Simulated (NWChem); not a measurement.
Correlation energy of trans-dichloroethylene (C2H2Cl2)

SMILES: C(/Cl)=C\Cl
```xyz
6

Cl    -2.1351    -0.3540     0.0000
C     -0.5566     0.3678     0.0000
C      0.5566    -0.3678     0.0000
Cl     2.1351     0.3540     0.0000
H     -0.5510     1.4596     0.0000
H      0.5510    -1.4596     0.0000
```
Charge 0, spin multiplicity 1.

Program: NWChem. All single points use one geometry, from B3LYP/def2-SVP, a minimum by its harmonic frequencies.

Basis set: cc-pVDZ. Each correlation energy counts from its own Hartree-Fock reference.

| method | correlation energy (mHa) | difference from CCSD(T) |
|---|---|---|
| RI-MP2 | -536.4 | +57.1 |
| MP2 | -536.4 | +57.1 |
| SCS-MP2 | -521.9 | +71.6 |
| CR-CCSD[T] | -588.9 | +4.6 |
| CR-CCSD(T) | -588.5 | +5.0 |
| CCSD | -575.1 | +18.4 |
| CCSD+T(CCSD) | -594.1 | -0.6 |
| CCSD(T) | -593.5 | 0.0 |

The values span 72.2 mHa, from CCSD+T(CCSD) (lowest) to SCS-MP2 (highest). 

The correlated methods keep 12 core orbitals frozen. Coupled-cluster values serve here as a point of comparison, not as the truth.
